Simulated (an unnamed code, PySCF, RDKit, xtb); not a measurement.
**Isomers of C2H9AlSe, a sample narrowed down**

A sample of isomers of C2H9AlSe is drawn. Aim: find which of them has the lowest free energy at 298.15 K, then its properties. The sample is small against all isomers, and the most stable one of this formula need not be in it.

Plan: many cheap relaxations first (GFN2-xTB), then density-functional screening, relaxation at PBE0-D4/def2-SVP, vibrations (at GFN2-xTB) and a final energy. The numbers are computed, not measured.

2 further runs of the same task are left out: 2 set aside as unsound or not needed.

## Step 1: Drawing up candidates

Isomers were drawn by moving bonds and hydrogen atoms under normal valences; this is a sample, not all of them. O–O, O–halogen and N–halogen bonds and N–N–N chains are not drawn. That gives 9 candidates.

```
label                     SMILES     spin
 c210     C[C@H]([AlH3-])[SeH2+]  singlet
 c347       [AlH3-][CH2]C[SeH2+]  singlet
 c424  [CH3][AlH-]([CH3])[SeH2+]  singlet
 c565        C[SeH+][CH2][AlH3-]  singlet
 c567        [CH3][AlH2-][SeH+]C  singlet
 c645   [CH3][AlH2-][CH2][SeH2+]  singlet
 c756            CC[SeH+][AlH3-]  singlet
 c944       C[CH2][AlH2-][SeH2+]  singlet
 c994           C[Se+](C)[AlH3-]  singlet
```

Candidates are built by distance geometry, with a force field where one applies, in up to four conformers (letters a to d).

## Step 2: Search with GFN2-xTB

All 19 starts are relaxed the same way. One of them, c756a (drawn by moving bonds, embedded by distance geometry and UFF), in full:

The input, start.xyz:

```xyz
13
c756a
C     -2.151684    -0.854354     0.844748
C     -1.715095     0.232380    -0.074987
Al    -0.686639     3.064528    -1.120827
Se    -1.652161     1.957206     0.803706
H     -1.425005    -0.951442     1.734117
H     -2.154522    -1.873276     0.326573
H     -3.140903    -0.651240     1.255522
H     -0.700933    -0.072737    -0.492188
H     -2.430669     0.267001    -0.972824
H     -0.253238     1.656637     1.376991
H      0.781978     2.419080    -1.374517
H     -1.613155     2.746227    -2.387582
H     -0.530603     4.601958    -0.844778
```

The run is started by

```sh
$ xtb start.xyz --gfn 2 --opt
```

What it wrote (excerpt; [...] marks lines left out):

```text
* xtb version 6.7.1
[...]
          :  # basis functions                  37          :
[...]
          :  # electrons                        26          :
[...]
          :  Hamiltonian                  GFN2-xTB          :
[...]
          :  net charge                          0          :
          :  unpaired electrons                  0          :
[...]
   *** convergence criteria satisfied after 12 iterations ***
[...]
   *** GEOMETRY OPTIMIZATION CONVERGED AFTER 25 ITERATIONS ***
[...]
   *** convergence criteria satisfied after 3 iterations ***
[...]
         ::                     SUMMARY                     ::
         :::::::::::::::::::::::::::::::::::::::::::::::::::::
         :: total energy             -13.117775244459 Eh    ::
         :: gradient norm              0.000907443551 Eh/a0 ::
         :: HOMO-LUMO gap              3.878156539411 eV    ::
         ::.................................................::
         :: SCC energy               -13.243845179762 Eh    ::
         :: -> isotropic ES            0.034319482824 Eh    ::
         :: -> anisotropic ES          0.007093527526 Eh    ::
         :: -> anisotropic XC         -0.004465070621 Eh    ::
         :: -> dispersion             -0.008935157661 Eh    ::
         :: repulsion energy           0.126069935303 Eh    ::
         :: add. restraining           0.000000000000 Eh    ::
         :: total charge              -0.000000000000 e     ::
         :::::::::::::::::::::::::::::::::::::::::::::::::::::
[...]
        13        2.0000           -0.3953479             -10.7580 (HOMO)
        14                         -0.2528283              -6.8798 (LUMO)
[...]
          | TOTAL ENERGY              -13.117775244459 Eh   |
          | GRADIENT NORM               0.000907443551 Eh/α |
          | HOMO-LUMO GAP               3.878156539411 eV   |
           -------------------------------------------------
[...]
```

## Step 3: What the search left

19 of the 19 relaxations converged; 1 ended on a minimum already found. 18 distinct structures remain:

```
label  start                      SMILES after     spin  energy (kcal/mol)           note
c994a  drawn          [CH3][Se]([CH3])[AlH3] ‡  singlet                0.0               
c756a  drawn           [CH3][CH2][SeH][AlH3] ‡  singlet                0.1               
c756b  drawn           [CH3][CH2][SeH][AlH3] ‡  singlet                0.3               
c567a  drawn           [CH3][AlH2][SeH][CH3] ‡  singlet               14.6               
c944b  drawn          [CH3][CH2][AlH2][SeH2] ‡  singlet               18.4               
c944a  drawn          [CH3][CH2][AlH2][SeH2] ‡  singlet               19.6               
c944c  drawn          [CH3][CH2][AlH2][SeH2] ‡  singlet               20.0               
c424b  drawn         [CH3][AlH]([CH3])[SeH2] ‡  singlet               26.7               
c347c  drawn  [CH2]1[CH2][SeH][AlH2]1.[H][H] ‡  singlet               33.0     fell apart
c347b  drawn        [AlH3].[CH2][CH2].[SeH2] ‡  singlet               35.1  loosely bound
c347a  drawn        [AlH3].[CH2][CH2].[SeH2] ‡  singlet               36.0     fell apart
c565b  drawn         [CH3][SeH]1[CH2][AlH3]1 ‡  singlet               40.2  bonds changed
c565a  drawn           [CH3][SeH][CH2][AlH3] ‡  singlet               43.8               
c210a  drawn         [CH3][CH]([AlH3])[SeH2] ‡  singlet               43.9               
c645a  drawn   [CH3][AlH]1[CH2][SeH]1.[H][H] ‡  singlet               47.3     fell apart
c645c  drawn     [CH3][AlH][CH2][SeH].[H][H] ‡  singlet               49.3  loosely bound
c645b  drawn        [CH3][AlH2]1[CH2][SeH2]1 ‡  singlet               54.9  bonds changed
c645d  drawn          [CH3][AlH2][CH2][SeH2] ‡  singlet               55.7
```

‡ marks the bonded skeleton alone, with all bonds drawn single: no Lewis structure was assigned that passes a check against the bond lengths.

## Step 4: Single points on the low minima

A choice of the minima (the low ones first, few conformers of a pattern, up to a cap) and the lowest that fell apart get a single point at r2SCAN-D4/def2-SVP on the tight-binding geometry, and one at HF/STO-3G for comparison. The lowest singlets are also tried as triplets at the same geometry (label ending in t). Within 30 kcal/mol but not screened, among others: c944c. The first, c424b:

The input, input.yaml:

```yaml
crystal:
  periodic: [false, false, false]
  atoms:
    - symbol: C
      position_ang: [-1.611073, -1.428326, 0.969501]
    - symbol: C
      position_ang: [0.348145, -0.147029, -1.758813]
    - symbol: Al
      position_ang: [-1.074859, -0.050626, -0.362758]
    - symbol: Se
      position_ang: [0.205862, 1.664898, 1.329721]
    - symbol: H
      position_ang: [-2.390180, -1.045501, 1.642192]
    - symbol: H
      position_ang: [-0.791952, -1.771710, 1.614977]
    - symbol: H
      position_ang: [-2.026830, -2.332146, 0.508926]
    - symbol: H
      position_ang: [-2.034481, 1.193435, -0.489985]
    - symbol: H
      position_ang: [0.412767, 0.779806, -2.344849]
    - symbol: H
      position_ang: [1.359683, -0.343012, -1.380233]
    - symbol: H
      position_ang: [0.145341, -0.944054, -2.483420]
    - symbol: H
      position_ang: [1.629999, 1.575256, 1.615413]
    - symbol: H
      position_ang: [0.470470, 2.455911, 0.157544]
basis:
  gaussian:
    orbitals: def2-SVP
hamiltonian:
  xc: r2scan
  dispersion: d4
scf:
  lower_state_search: "off"
output: {orbitals: {seedname: orbitals}}
```

The run is started by

```sh
$ dft run input.yaml --threads 2 --pin off --max-ram 5220MiB --events-out events.jsonl --progress --plain --runs-dir runs
```

What it wrote (excerpt; [...] marks lines left out):

```text
Warning: RAYON_NUM_THREADS=2 ignored (pool sized by the plan → 2); use --threads N
Functional definition: r2SCAN
  name "r2SCAN"
[...]
1377 factors; their error is unknown
[...]
mean field -74153.49132943 eV, -2725.0905433149 hartree, gradient 9.3e-6 eV, S^2 0.000000; 0 other end points of the search recorded, 0 dependent functions left out
reference -74153.49134144 eV, -2725.0905437561 hartree; 34, 34 occupied and 89, 89 virtual orbitals, 1377 factors
Total energy: -74153.55781575 eV, -2725.0929866421 hartree
Checks for a lower state left out: stability, starts, cluster_reference, orbital_swaps, neighbouring_geometries, increment
```

Run time: 3 s. Hardware: 2 threads of Arm Neoverse V1, shared host.

Relative energies in kcal/mol, each column from its lowest structure that stays in one piece:

```
 label                            SMILES     spin  GFN2-xTB  HF/STO-3G  r2SCAN-D4/def2-SVP
 c424b         [CH3][AlH]([CH3])[SeH2] ‡  singlet      26.7        0.0                 0.0
 c567a           [CH3][AlH2][SeH][CH3] ‡  singlet      14.6        7.3                 7.0
 c944a          [CH3][CH2][AlH2][SeH2] ‡  singlet      19.6       11.6                10.2
 c944b          [CH3][CH2][AlH2][SeH2] ‡  singlet      18.4       12.2                10.6
 c756b           [CH3][CH2][SeH][AlH3] ‡  singlet       0.3       17.8                12.3
 c994a          [CH3][Se]([CH3])[AlH3] ‡  singlet       0.0       15.0                12.6
 c756a           [CH3][CH2][SeH][AlH3] ‡  singlet       0.1       20.1                13.2
 c347c  [CH2]1[CH2][SeH][AlH2]1.[H][H] ‡  singlet      33.0       42.5                34.1
c424bt         [CH3][AlH]([CH3])[SeH2] ‡  triplet         –          –               119.8
c567at           [CH3][AlH2][SeH][CH3] ‡  triplet         –          –               131.7
c944at          [CH3][CH2][AlH2][SeH2] ‡  triplet         –          –               134.6
```

‡ marks the bonded skeleton alone, with all bonds drawn single: no Lewis structure was assigned that passes a check against the bond lengths.

Measured from c424b, GFN2-xTB misplaces c756a by 40 kcal/mol against r2SCAN-D4/def2-SVP, so minima dropped on its energies alone could hide the lowest isomer.

## Step 5: Relaxing the best candidates

4 candidates are relaxed at PBE0-D4/def2-SVP (chosen among the lowest in one piece). The first, c424b:

The input, input.yaml:

```yaml
crystal:
  periodic: [false, false, false]
  atoms:
    - {symbol: C, position_ang: [-1.611073, -1.428326, 0.969501]}
    - {symbol: C, position_ang: [0.348145, -0.147029, -1.758813]}
    - {symbol: Al, position_ang: [-1.074859, -0.050626, -0.362758]}
    - {symbol: Se, position_ang: [0.205862, 1.664898, 1.329721]}
    - {symbol: H, position_ang: [-2.390180, -1.045501, 1.642192]}
    - {symbol: H, position_ang: [-0.791952, -1.771710, 1.614977]}
    - {symbol: H, position_ang: [-2.026830, -2.332146, 0.508926]}
    - {symbol: H, position_ang: [-2.034481, 1.193435, -0.489985]}
    - {symbol: H, position_ang: [0.412767, 0.779806, -2.344849]}
    - {symbol: H, position_ang: [1.359683, -0.343012, -1.380233]}
    - {symbol: H, position_ang: [0.145341, -0.944054, -2.483420]}
    - {symbol: H, position_ang: [1.629999, 1.575256, 1.615413]}
    - {symbol: H, position_ang: [0.470470, 2.455911, 0.157544]}
basis:
  gaussian:
    orbitals: def2-SVP
hamiltonian:
  xc: {name: PBE0}
  dispersion: d4
scf:
  lower_state_search: off
relax:
  f_tol: 0.006
```

The run is started by

```sh
$ dft run input.yaml --threads 2 --pin off --max-ram 5220MiB --events-out events.jsonl --progress --plain --runs-dir runs
```

What it wrote:

```text
Warning: RAYON_NUM_THREADS=2 ignored (pool sized by the plan → 2); use --threads N
The last accepted step is kept in runs//last_step.txt (removed where the run ends without a failure and the disk answers)
Functional definition: PBE0
  name "PBE0"
  parameter a = 0.25
  parameter kappa = 0.804
  parameter beta = 0.06672455060314922
  exchange = (1 - a)*pbe_x(kappa = kappa, mu = beta*pi^2/3) + a*exact_x
  correlation = pbe_c(beta = beta)
these checks for a lower state are left out or cut short: stability, starts, cluster_reference, orbital_swaps, neighbouring_geometries, increment
1320 factors; integrals over basis functions are off by at most 3.3e-4 eV
mean field evaluation 1: about -74132.8838 eV, gradient 6.1e1 eV
mean field evaluation 2: about -74129.6672 eV, gradient 6.7e1 eV
mean field evaluation 4: about -74142.1554 eV, gradient 1.0e0 eV
mean field evaluation 8: about -74142.1698 eV, gradient 2.5e-2 eV
mean field evaluation 16: about -74142.1698 eV, gradient 9.1e-6 eV
mean field -74142.16983124 eV, -2724.6744859305 hartree, gradient 9.1e-6 eV, S^2 0.000000; 0 other end points of the search recorded, 0 dependent functions left out
the calculation of the forces begins
reference -74142.16986135 eV, -2724.6744870369 hartree; 34, 34 occupied and 89, 89 virtual orbitals, 1320 factors
relax step   1: F+E_penalty+E_count = -74142.39151385 eV  Δ(F+E_penalty+E_count) = +0.000e0 eV  max|allowed force component| = 6.553e-1 eV/Å  Δτ_max = 0.0000 Å  (13 SCF iters, accepted)
these checks for a lower state are left out or cut short: stability, starts, cluster_reference, orbital_swaps, neighbouring_geometries, increment
1320 factors; integrals over basis functions are off by at most 3.3e-4 eV
mean field -74142.29330687 eV, -2724.6790235759 hartree, gradient 2.9e-6 eV, S^2 0.000000; 0 other end points of the search recorded, 0 dependent functions left out
the calculation of the forces begins
reference -74142.29333696 eV, -2724.6790246818 hartree; 34, 34 occupied and 89, 89 virtual orbitals, 1320 factors
relax step   2: F+E_penalty+E_count = -74142.51095485 eV  Δ(F+E_penalty+E_count) = -1.194e-1 eV  max|allowed force component| = 3.457e-1 eV/Å  Δτ_max = 0.1936 Å  (17 SCF iters, accepted)
these checks for a lower state are left out or cut short: stability, starts, cluster_reference, orbital_swaps, neighbouring_geometries, increment
1320 factors; integrals over basis functions are off by at most 3.2e-4 eV
mean field -74142.32017429 eV, -2724.6800109356 hartree, gradient 1.4e-6 eV, S^2 0.000000; 0 other end points of the search recorded, 0 dependent functions left out
the calculation of the forces begins
reference -74142.32020434 eV, -2724.6800120398 hartree; 34, 34 occupied and 89, 89 virtual orbitals, 1320 factors
relax step   3: F+E_penalty+E_count = -74142.53916344 eV  Δ(F+E_penalty+E_count) = -2.821e-2 eV  max|allowed force component| = 2.831e-1 eV/Å  Δτ_max = 0.1391 Å  (18 SCF iters, accepted)
[... from here on, the SCF cycles and remarks between the steps are left out ...]
relax step   4: F+E_penalty+E_count = -74142.56787917 eV  Δ(F+E_penalty+E_count) = -2.872e-2 eV  max|allowed force component| = 2.574e-1 eV/Å  Δτ_max = 0.1417 Å  (17 SCF iters, accepted)
relax step   5: F+E_penalty+E_count = -74142.57672245 eV  Δ(F+E_penalty+E_count) = -8.843e-3 eV  max|allowed force component| = 1.472e-1 eV/Å  Δτ_max = 0.1253 Å  (17 SCF iters, accepted)
relax step   6: F+E_penalty+E_count = -74142.51049519 eV  Δ(F+E_penalty+E_count) = +6.623e-2 eV  max|allowed force component| = 7.475e-1 eV/Å  Δτ_max = 0.1835 Å  (18 SCF iters, rejected (line search))
relax step   7: F+E_penalty+E_count = -74142.58739249 eV  Δ(F+E_penalty+E_count) = -1.067e-2 eV  max|allowed force component| = 2.737e-2 eV/Å  Δτ_max = 0.0917 Å  (18 SCF iters, accepted)
relax step   8: F+E_penalty+E_count = -74142.59119729 eV  Δ(F+E_penalty+E_count) = -3.805e-3 eV  max|allowed force component| = 7.673e-2 eV/Å  Δτ_max = 0.0980 Å  (18 SCF iters, accepted)
relax step   9: F+E_penalty+E_count = -74142.57834702 eV  Δ(F+E_penalty+E_count) = +1.285e-2 eV  max|allowed force component| = 1.665e-1 eV/Å  Δτ_max = 0.0619 Å  (17 SCF iters, rejected (line search))
relax step  10: F+E_penalty+E_count = -74142.59261530 eV  Δ(F+E_penalty+E_count) = -1.418e-3 eV  max|allowed force component| = 9.451e-3 eV/Å  Δτ_max = 0.0310 Å  (17 SCF iters, accepted)
relax step  11: F+E_penalty+E_count = -74142.59280641 eV  Δ(F+E_penalty+E_count) = -1.911e-4 eV  max|allowed force component| = 4.457e-3 eV/Å  Δτ_max = 0.0195 Å  (18 SCF iters, accepted)
relax step  12: F+E_penalty+E_count = -74142.59285082 eV  Δ(F+E_penalty+E_count) = -4.441e-5 eV  max|allowed force component| = 1.830e-2 eV/Å  Δτ_max = 0.0309 Å  (17 SCF iters, accepted)
relax step  13: F+E_penalty+E_count = -74142.59289722 eV  Δ(F+E_penalty+E_count) = -4.640e-5 eV  max|allowed force component| = 6.127e-3 eV/Å  Δτ_max = 0.0121 Å  (12 SCF iters, accepted)
these checks for a lower state are left out or cut short: stability, starts, cluster_reference, orbital_swaps, neighbouring_geometries, increment
1320 factors; integrals over basis functions are off by at most 3.1e-4 eV
mean field -74142.36779620 eV, -2724.6817610085 hartree, gradient 2.3e-6 eV, S^2 0.000000; 0 other end points of the search recorded, 0 dependent functions left out
the calculation of the forces begins
reference -74142.36782625 eV, -2724.6817621129 hartree; 34, 34 occupied and 89, 89 virtual orbitals, 1320 factors
relax step  14: F+E_penalty+E_count = -74142.59292758 eV  Δ(F+E_penalty+E_count) = -3.036e-5 eV  max|allowed force component| = 9.082e-4 eV/Å  Δτ_max = 0.0103 Å  (12 SCF iters, accepted)
Total energy: -74142.59295763 eV, -2724.6900355384 hartree
Atom 0 at    -1.481036    -1.356135     0.959078 Å, force     0.000343    -0.000730     0.000811 eV/Å
Atom 1 at     0.343408    -0.183540    -1.671859 Å, force     0.000408    -0.000302     0.000505 eV/Å
Atom 2 at    -1.115275     0.062894    -0.363549 Å, force     0.000125    -0.000616    -0.000399 eV/Å
Atom 3 at     0.062700     1.832766     1.329719 Å, force    -0.000304    -0.000908    -0.000287 eV/Å
Atom 4 at    -2.098020    -1.010647     1.805434 Å, force     0.000039    -0.000355     0.000265 eV/Å
Atom 5 at    -0.563438    -1.809429     1.371663 Å, force    -0.000485     0.000637     0.000014 eV/Å
Atom 6 at    -2.043870    -2.177018     0.479378 Å, force     0.000339     0.000427    -0.000669 eV/Å
Atom 7 at    -2.299103     1.083893    -0.736874 Å, force     0.000446     0.000843     0.000577 eV/Å
Atom 8 at     0.642351     0.754839    -2.168900 Å, force     0.000825     0.000551    -0.000212 eV/Å
Atom 9 at     1.247476    -0.632301    -1.225351 Å, force    -0.000875     0.000416    -0.000411 eV/Å
Atom 10 at     0.019757    -0.869812    -2.475040 Å, force    -0.000475    -0.000359     0.000163 eV/Å
Atom 11 at     1.373190     1.169962     1.431800 Å, force    -0.000450     0.000562     0.000286 eV/Å
Atom 12 at     0.554751     2.741432     0.282717 Å, force     0.000064    -0.000164    -0.000642 eV/Å
Dipole moment:     0.534651     0.338607     0.297921 e Å
Checks for a lower state left out: stability, starts, cluster_reference, orbital_swaps, neighbouring_geometries, increment
```

Wall time 45 s (2 threads of Arm Neoverse V1, shared host).

Energy change by step (eV): 0.0000, -0.1194, -0.1476, -0.1764, -0.1852, -0.1190, -0.1959, -0.1997, -0.1868, -0.2011, -0.2013, -0.2013, -0.2014, -0.2014.

After the run. Bond lengths: C1–Al3 1.974 Å, C2–Al3 1.975 Å, Al3–Se4 2.718 Å, C1–H5 1.103 Å, C1–H6 1.103 Å, C1–H7 1.105 Å, Al3–H8 1.607 Å, C2–H9 1.103 Å, C2–H10 1.104 Å, C2–H11 1.105 Å, Se4–H12 1.472 Å, Se4–H13 1.471 Å. Some angles: C1–Al3–C2 119.4°, C1–Al3–Se4 97.5°, C2–Al3–Se4 100.0°, C1–Al3–H8 118.4°, C2–Al3–H8 118.0°, Se4–Al3–H8 92.9°, Al3–C1–H5 113.1°, Al3–C1–H6 113.1°, Al3–C1–H7 109.7°, Al3–C2–H9 113.1°.

(Part 1 of 3 ends here.)
